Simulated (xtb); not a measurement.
# C3H4BrO+ (SMILES [O+]#CCCBr): GFN2-xTB

Aim: the energy change on altering one bond length of C3H4BrO+ at GFN2-xTB, from 2 runs. 

Program for the calculation: xtb 6.7.1.

## (1) The system as given

C3H4BrO+: 9 atoms, total charge +1, spin state singlet. As SMILES, `[O+]#CCCBr`. The shape is that of a GFN2-xTB optimisation. This is one conformer, not always the lowest.

Bond lengths: O1–C2 1.115 Å, C2–C3 1.386 Å, C3–C4 1.564 Å, C4–Br5 1.965 Å, C3–H6 1.102 Å, C3–H7 1.103 Å, C4–H8 1.089 Å, C4–H9 1.090 Å. Some angles: O1–C2–C3 177.3°, C2–C3–C4 111.8°, C3–C4–Br5 110.9°, C2–C3–H6 109.6°, C2–C3–H7 109.3°, C4–C3–H6 109.6°, C4–C3–H7 108.9°, C3–C4–H8 111.5°, C3–C4–H9 108.2°, Br5–C4–H8 108.3°.

## (2) Energy and gradient at GFN2-xTB

struc.xyz reads:

```xyz
9
start
O      0.75141    -1.47337    -1.90177
C      0.75077    -0.83456    -0.98769
C      0.68395    -0.04207     0.14702
C     -0.79245     0.30382     0.52842
Br    -1.62418     1.43617    -0.84480
H      1.17161    -0.55959     0.98850
H      1.23603     0.89609    -0.03146
H     -1.39664    -0.59505     0.64167
H     -0.78050     0.86857     1.46011
```

The run is started by

```
$ xtb struc.xyz --gfn 2 --grad --chrg 1 -u 0 > run.log 2> xtb.err
```

What it wrote:

```text
* xtb version 6.7.1
[...]
          :  # basis functions                  30          :
[...]
          :  # electrons                        28          :
[...]
          :  Hamiltonian                  GFN2-xTB          :
[...]
          :  net charge                          1          :
          :  unpaired electrons                  0          :
[...]
   *** convergence criteria satisfied after 15 iterations ***
[...]
         ::                     SUMMARY                     ::
         :::::::::::::::::::::::::::::::::::::::::::::::::::::
         :: total energy             -16.089747953035 Eh    ::
         :: gradient norm              0.000950338291 Eh/a0 ::
         :: HOMO-LUMO gap              1.154126509554 eV    ::
         ::.................................................::
         :: SCC energy               -16.279666871428 Eh    ::
         :: -> isotropic ES            0.141449044227 Eh    ::
         :: -> anisotropic ES         -0.013891081880 Eh    ::
         :: -> anisotropic XC          0.009899524544 Eh    ::
         :: -> dispersion             -0.004471309565 Eh    ::
         :: repulsion energy           0.189918918393 Eh    ::
         :: add. restraining           0.000000000000 Eh    ::
         :: total charge               1.000000000002 e     ::
         :::::::::::::::::::::::::::::::::::::::::::::::::::::
[...]
        14        2.0000           -0.5798335             -15.7781 (HOMO)
        15                         -0.5374202             -14.6239 (LUMO)
[...]
     #   Z          covCN         q      C6AA      α(0)
     1   8 O        0.856     0.098    13.860     4.991
     2   6 C        1.846     0.353    23.372     7.810
     3   6 C        3.841    -0.090    22.175     6.699
     4   6 C        3.742     0.002    20.619     6.478
     5  35 Br       0.959    -0.079   187.136    22.057
     6   1 H        0.923     0.216     1.022     1.581
     7   1 H        0.923     0.225     0.981     1.549
     8   1 H        0.925     0.126     1.565     1.956
     9   1 H        0.925     0.148     1.405     1.854
[...]
     #   Z sym  total        # sym  WBO       # sym  WBO       # sym  WBO
 ---------------------------------------------------------------------------
     1   8 O    2.719 --     2 C    2.443     3 C    0.109
     2   6 C    3.861 --     1 O    2.443     3 C    1.237
     3   6 C    3.952 --     2 C    1.237     4 C    0.899     6 H    0.849
                             7 H    0.846     1 O    0.109
     4   6 C    3.934 --     5 Br   1.024     8 H    0.965     9 H    0.949
                             3 C    0.899
     5  35 Br   1.124 --     4 C    1.024
     6   1 H    0.953 --     3 C    0.849
     7   1 H    0.949 --     3 C    0.846
     8   1 H    0.984 --     4 C    0.965
     9   1 H    0.978 --     4 C    0.949
 ---------------------------------------------------------------------------
[...]
molecular dipole:
                 x           y           z       tot (Debye)
 q only:        1.216      -0.783       0.041
   full:        1.118      -0.811       0.207       3.549
molecular quadrupole (traceless):
[...]
          | TOTAL ENERGY              -16.089747953035 Eh   |
          | GRADIENT NORM               0.000950338291 Eh/α |
          | HOMO-LUMO GAP               1.154126509554 eV   |
           -------------------------------------------------
[...]
```

Standard error:

```text
normal termination of xtb
```

Run time: 0.03 s. Hardware: 1 thread of Intel Xeon 6975P-C (Granite Rapids), shared host.

## (3) The distorted shape at the same level

struc.xyz reads:

```xyz
9

O      0.60511200    -1.31811500    -2.15421300
C      0.60447200    -0.67930500    -1.24013300
C      0.53765200     0.11318500    -0.10542300
C     -0.93874800     0.45907500     0.27597700
Br    -1.77047800     1.59142500    -1.09724300
H      1.17161000    -0.55959000     0.98850000
H      1.08973200     1.05134500    -0.28390300
H     -1.54293800    -0.43979500     0.38922700
H     -0.92679800     1.02382500     1.20766700
```

The run is started by

```
$ xtb struc.xyz --grad --chrg 1 -u 0 > run.log
```

What it wrote:

```text
* xtb version 6.7.1
[...]
          :  # basis functions                  30          :
[...]
          :  # electrons                        28          :
[...]
          :  Hamiltonian                  GFN2-xTB          :
[...]
          :  net charge                          1          :
          :  unpaired electrons                  0          :
[...]
   *** convergence criteria satisfied after 15 iterations ***
[...]
         ::                     SUMMARY                     ::
         :::::::::::::::::::::::::::::::::::::::::::::::::::::
         :: total energy             -16.058899356466 Eh    ::
         :: gradient norm              0.088370699946 Eh/a0 ::
         :: HOMO-LUMO gap              1.123402166405 eV    ::
         ::.................................................::
         :: SCC energy               -16.234453078572 Eh    ::
         :: -> isotropic ES            0.139528578236 Eh    ::
         :: -> anisotropic ES         -0.014409854903 Eh    ::
         :: -> anisotropic XC          0.011222178476 Eh    ::
         :: -> dispersion             -0.004693274406 Eh    ::
         :: repulsion energy           0.175553722106 Eh    ::
         :: add. restraining           0.000000000000 Eh    ::
         :: total charge               1.000000000004 e     ::
         :::::::::::::::::::::::::::::::::::::::::::::::::::::
[...]
        14        2.0000           -0.5779479             -15.7268 (HOMO)
        15                         -0.5366636             -14.6034 (LUMO)
[...]
     #   Z          covCN         q      C6AA      α(0)
     1   8 O        0.856     0.088    13.988     5.014
     2   6 C        1.846     0.347    23.483     7.828
     3   6 C        3.368    -0.064    26.237     8.017
     4   6 C        3.742     0.001    20.642     6.482
     5  35 Br       0.959    -0.079   187.148    22.057
     6   1 H        0.450     0.226     1.725     2.296
     7   1 H        0.923     0.215     1.027     1.585
     8   1 H        0.925     0.123     1.592     1.973
     9   1 H        0.925     0.144     1.430     1.870
[...]
     #   Z sym  total        # sym  WBO       # sym  WBO       # sym  WBO
 ---------------------------------------------------------------------------
     1   8 O    2.711 --     2 C    2.424     3 C    0.107
     2   6 C    3.862 --     1 O    2.424     3 C    1.253
     3   6 C    3.945 --     2 C    1.253     4 C    0.914     7 H    0.857
                             6 H    0.801     1 O    0.107
     4   6 C    3.938 --     5 Br   1.014     8 H    0.966     9 H    0.951
                             3 C    0.914
     5  35 Br   1.122 --     4 C    1.014
     6   1 H    0.949 --     3 C    0.801
     7   1 H    0.954 --     3 C    0.857
     8   1 H    0.985 --     4 C    0.966
     9   1 H    0.979 --     4 C    0.951
 ---------------------------------------------------------------------------
[...]
molecular dipole:
                 x           y           z       tot (Debye)
 q only:        1.027      -0.550      -0.268
   full:        0.929      -0.580      -0.102       2.797
molecular quadrupole (traceless):
[...]
          | TOTAL ENERGY              -16.058899356466 Eh   |
          | GRADIENT NORM               0.088370699946 Eh/α |
          | HOMO-LUMO GAP               1.123402166405 eV   |
           -------------------------------------------------
[...]
```

Standard error:

```text
normal termination of xtb
```

Wall time 0.034 s (1 thread of Intel Xeon 6975P-C (Granite Rapids), shared host).

## (4) Outcome

At GFN2-xTB:

| quantity | value |
| --- | --- |
| first shape: total energy | -16.08975 Eh |
| first shape: HOMO energy | -15.78 eV |
| first shape: LUMO energy | -14.62 eV |
| first shape: HOMO–LUMO gap | 1.15 eV |
| first shape: dispersion energy | -11.74 kJ/mol |
| first shape: largest force on an atom | 0.028 eV/Å |
| first shape: mean polarisability (D4 model) | 55.0 bohr³ |
| distorted shape: total energy | -16.05890 Eh |
| distorted shape: HOMO energy | -15.73 eV |
| distorted shape: LUMO energy | -14.60 eV |
| distorted shape: HOMO–LUMO gap | 1.12 eV |
| distorted shape: dispersion energy | -12.32 kJ/mol |
| distorted shape: largest force on an atom | 3.637 eV/Å |
| distorted shape: mean polarisability (D4 model) | 57.1 bohr³ |
| energy change with the C3–H6 bond stretched from 1.102 to 1.432 Å | 0.839 eV |

What this shows: With the C3–H6 bond stretched from 1.102 to 1.432 Å the energy rises by 0.84 eV (19.4 kcal/mol).
